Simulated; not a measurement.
# triplet CH3CdCl: levels of theory compared

We compute a comparison of 6 runs (UHF/3-21G, UHF/def2-SVP, U-wB97X/def2-SVP, UBHLYP/def2-SVP, UPBE0/def2-SVP, UMP2/def2-SVP) of triplet CH3CdCl. 

The results are computed with an electronic-structure code.

42 further runs of the same task are left out: 4 that didn't finish, 38 set aside as unsound or not needed. Runs told in other sessions of the task aren't counted.

## Step 1: The system as given

CH3CdCl: 6 atoms, total charge 0, spin state triplet. SMILES of the parent species: `[CH3][Cd][Cl]`. Geometry: relaxed at PBE0-D4/def2-TZVP. That shape belongs to the parent species and isn't relaxed for this state.

Bond lengths: C1–Cd2 2.094 Å, Cd2–Cl3 2.292 Å, C1–H4 1.090 Å, C1–H5 1.090 Å, C1–H6 1.090 Å. Angles: C1–Cd2–Cl3 180.0°, Cd2–C1–H4 109.6°, Cd2–C1–H5 109.6°, Cd2–C1–H6 109.6°, H4–C1–H5 109.3°, H4–C1–H6 109.3°, H5–C1–H6 109.3°.

## Step 2: The energy at UHF/3-21G (run 1)

molecule.yaml

```yaml
basis:
  gaussian: {orbitals: 3-21G-spherical.json}
crystal:
  periodic: [false, false, false]
  atoms:
    - {symbol: C, position_ang: [-0.375000, 0.772500, -0.220900]}
    - {symbol: Cd, position_ang: [0.516500, -1.055600, 0.276900]}
    - {symbol: Cl, position_ang: [1.492700, -3.056900, 0.821800]}
    - {symbol: H, position_ang: [-1.188500, 0.602900, -0.926000]}
    - {symbol: H, position_ang: [-0.769800, 1.244100, 0.678700]}
    - {symbol: H, position_ang: [0.366100, 1.428900, -0.676600]}
magnetization: {spin_polarized: true, initial_magnetization: 2}
output: {orbitals: {seedname: orbitals}}
accuracy: high
hamiltonian: {xc: hf}
```

The basis set 3-21G is read from a file made from the Basis Set Exchange's data (not shown).

Command:

```bash
$ dft run molecule.yaml --threads 1 --pin off --max-ram 2610MiB --events-out events.jsonl --progress --plain --runs-dir runs
```

Log:

```text
Warning: RAYON_NUM_THREADS=1 ignored (pool sized by the plan → 1); use --threads N
Functional definition: HF
  name "HF"
  exchange = exact_x
  correlation = 0
1374 factors; integrals over basis functions are off by at most 9.7e-9 eV
mean field evaluation 1: about -161536.1932 eV, gradient 1.3e1 eV
mean field evaluation 2: about -161536.4168 eV, gradient 1.3e1 eV
mean field evaluation 4: about -161537.6375 eV, gradient 1.6e0 eV
mean field evaluation 8: about -161537.6992 eV, gradient 1.4e-1 eV
mean field evaluation 16: about -161537.6998 eV, gradient 2.5e-6 eV
mean field evaluation 32: about -161532.9452 eV, gradient 1.8e1 eV
mean field evaluation 64: about -161536.9584 eV, gradient 9.3e-1 eV
mean field evaluation 96: about -161536.9860 eV, gradient 1.2e0 eV
mean field evaluation 128: about -161535.7441 eV, gradient 1.1e0 eV
mean field evaluation 160: about -161537.6888 eV, gradient 5.8e-1 eV
mean field evaluation 192: about -161536.8434 eV, gradient 1.9e0 eV
mean field -161537.69981905 eV, -5936.4009741644 hartree, gradient 8.5e-8 eV, S^2 2.009926; 2 other end points of the search recorded, 0 dependent functions left out
reference -161537.69981905 eV, -5936.4009741644 hartree; 38, 36 occupied and 26, 28 virtual orbitals, 1374 factors
Total energy: -161537.69981905 eV, -5936.4009741644 hartree
```

Run time: 6.9 s. Hardware: 1 thread of Arm Neoverse V2, shared host; peak memory 0.33 GiB.

## Step 3: A single-point energy at UHF/def2-SVP (core potential) (run 2)

input.yaml

```yaml
crystal:
  periodic: [false, false, false]
  atoms:
    - symbol: C
      position_ang: [-0.375000, 0.772500, -0.220900]
    - symbol: Cd
      position_ang: [0.516500, -1.055600, 0.276900]
    - symbol: Cl
      position_ang: [1.492700, -3.056900, 0.821800]
    - symbol: H
      position_ang: [-1.188500, 0.602900, -0.926000]
    - symbol: H
      position_ang: [-0.769800, 1.244100, 0.678700]
    - symbol: H
      position_ang: [0.366100, 1.428900, -0.676600]
basis:
  gaussian: {orbitals: def2-SVP}
magnetization: {spin_polarized: true, initial_magnetization: 2}
hamiltonian: {xc: hf}
accuracy: high
output: {orbitals: {seedname: orbitals}}
```

Command:

```bash
$ dft run input.yaml --threads 1 --pin off --max-ram 2610MiB --events-out events.jsonl --progress --plain --runs-dir runs
```

Log (excerpt; [...] marks lines left out):

```text
Warning: RAYON_NUM_THREADS=1 ignored (pool sized by the plan → 1); use --threads N
[... 2 set-up lines as earlier in the session ...]
[...]
1696 factors; integrals over basis functions are off by at most 7.9e-9 eV
[...]
mean field -18112.66846470 eV, -665.6282888703 hartree, gradient 4.9e-8 eV, S^2 2.012695; 2 other end points of the search recorded, 0 dependent functions left out
reference -18112.66846470 eV, -665.6282888703 hartree; 24, 22 occupied and 54, 56 virtual orbitals, 1696 factors
Total energy: -18112.66846470 eV, -665.6282888703 hartree
```

Wall time 11 s (1 thread of Arm Neoverse V2, shared host); peak memory 0.34 GiB.

## Step 4: A single-point energy at U-wB97X/def2-SVP (core potential) (run 3)

in.yaml

```yaml
crystal:
  periodic: [false, false, false]
  atoms:
    - {symbol: C, position_ang: [-0.375000, 0.772500, -0.220900]}
    - {symbol: Cd, position_ang: [0.516500, -1.055600, 0.276900]}
    - {symbol: Cl, position_ang: [1.492700, -3.056900, 0.821800]}
    - {symbol: H, position_ang: [-1.188500, 0.602900, -0.926000]}
    - {symbol: H, position_ang: [-0.769800, 1.244100, 0.678700]}
    - {symbol: H, position_ang: [0.366100, 1.428900, -0.676600]}
basis:
  gaussian: {orbitals: def2-SVP}
magnetization: {spin_polarized: true, initial_magnetization: 2}
hamiltonian: {xc: {name: wB97X}}
accuracy: high
output: {orbitals: {seedname: orbitals}}
```

Command:

```bash
$ dft run in.yaml --threads 1 --pin off --max-ram 2610MiB --events-out events.jsonl --progress --plain --runs-dir runs
```

Log (excerpt; [...] marks lines left out):

```text
Warning: RAYON_NUM_THREADS=1 ignored (pool sized by the plan → 1); use --threads N
Functional definition: wB97X
  name "wB97X"
[...]
      + exact_x_lr(omega)
[...]
      + integral(e_c_pw_opposite_spin*poly(b97_u_opposite, 1, cos1, cos2, cos3, cos4))
1696 factors; integrals over basis functions are off by at most 7.9e-9 eV
331 factors; integrals over basis functions are off by at most 2.2e-9 eV
[...]
mean field -18163.92041324 eV, -667.5117632390 hartree, gradient 7.2e-8 eV, S^2 2.005473; 4 other end points of the search recorded, 0 dependent functions left out
reference -18163.92041165 eV, -667.5117631808 hartree; 24, 22 occupied and 54, 56 virtual orbitals, 1696 factors
Total energy: -18163.92041165 eV, -667.5117631808 hartree
```

Run time: 86 s. Hardware: 1 thread of Arm Neoverse V2, shared host; peak memory 0.84 GiB.

Runs 4 to 5 aren't shown in full; the table further down has their settings and results.

## Step 5: The energy at UMP2/def2-SVP (core potential) (run 6)

input.yaml, as its differences from that of step 3:

```diff
@@ -16,6 +16,11 @@
 basis:
-  gaussian: {orbitals: def2-SVP}
-magnetization: {spin_polarized: true, initial_magnetization: 2}
-hamiltonian: {xc: hf}
+  gaussian:
+    orbitals: def2-SVP
+total_charge: 0
+magnetization:
+  spin_polarized: true
+  initial_magnetization: 2
+correlation:
+  method: mp2
+  frozen_orbitals: {C: 1, Cd: 0, Cl: 5, H: 0}
 accuracy: high
-output: {orbitals: {seedname: orbitals}}
```

Command:

```bash
$ dft run input.yaml --threads 1 --pin off --max-ram 2610MiB --events-out events.jsonl --progress --plain --runs-dir runs
```

Log (excerpt; [...] marks lines left out):

```text
Warning: RAYON_NUM_THREADS=1 ignored (pool sized by the plan → 1); use --threads N
[... 2 set-up lines as earlier in the session ...]
[...]
1696 factors; integrals over basis functions are off by at most 7.9e-9 eV
[...]
mean field -18112.66846470 eV, -665.6282888703 hartree, gradient 4.9e-8 eV, S^2 2.012695; 10 other end points of the search recorded, 0 dependent functions left out
6 core orbitals not correlated: weight in the atoms' cores, before any rotation towards them, 1.000 or more for the frozen orbitals, at most 0.000 for the correlated occupied ones
reference -18112.66846470 eV, -665.6282888703 hartree; 18, 16 occupied and 54, 56 virtual orbitals, 1696 factors
second order -17.12201260 eV of doubles, -0.00000000 eV of singles
Total energy: -18129.79047731 eV, -666.2575112276 hartree
```

Run time: 9.9 s. Hardware: 1 thread of Arm Neoverse V2, shared host; peak memory 0.34 GiB.

## Step 6: The series

| run | level | core potential | frozen core orbitals | energy (Eh) | HOMO energy (eV) | ⟨S²⟩ | wall time |
| --- | --- | --- | --- | --- | --- | --- | --- |
| 1 | UHF/3-21G | none | – | -5936.400974 | -4.77 | 2.010 | 6.9 s |
| 2 | UHF/def2-SVP (core potential) | def2-SVP | – | -665.628289 | -4.61 | 2.013 | 11 s |
| 3 | U-wB97X/def2-SVP (core potential) | def2-SVP | – | -667.511763 | -4.72 | 2.005 | 86 s |
| 4 | UBHLYP/def2-SVP (core potential) | def2-SVP | – | -667.389404 | -3.70 | 2.006 | 20 s |
| 5 | UPBE0/def2-SVP (core potential) | def2-SVP | – | -667.300761 | -3.06 | 2.004 | 34 s |
| 6 | UMP2/def2-SVP (core potential) | def2-SVP | 6 | -666.257511 | – | 2.013 | 9.9 s |

## Step 7: Outcome

```
                                          quantity          value
                               run 6: total energy  -666.25751 Eh
run 6: correlation energy (6 core orbitals frozen)     -629.2 mEh
          run 6: ⟨S²⟩ of the reference determinant          2.013
```

Totals of different functionals can't be ranked against each other. Some runs of one species differ in core potentials or relativity; totals across that change don't compare. In run 1 relativity is left out where basis or elements ask for it. All runs together took 2.8 min, the longest 86 s.
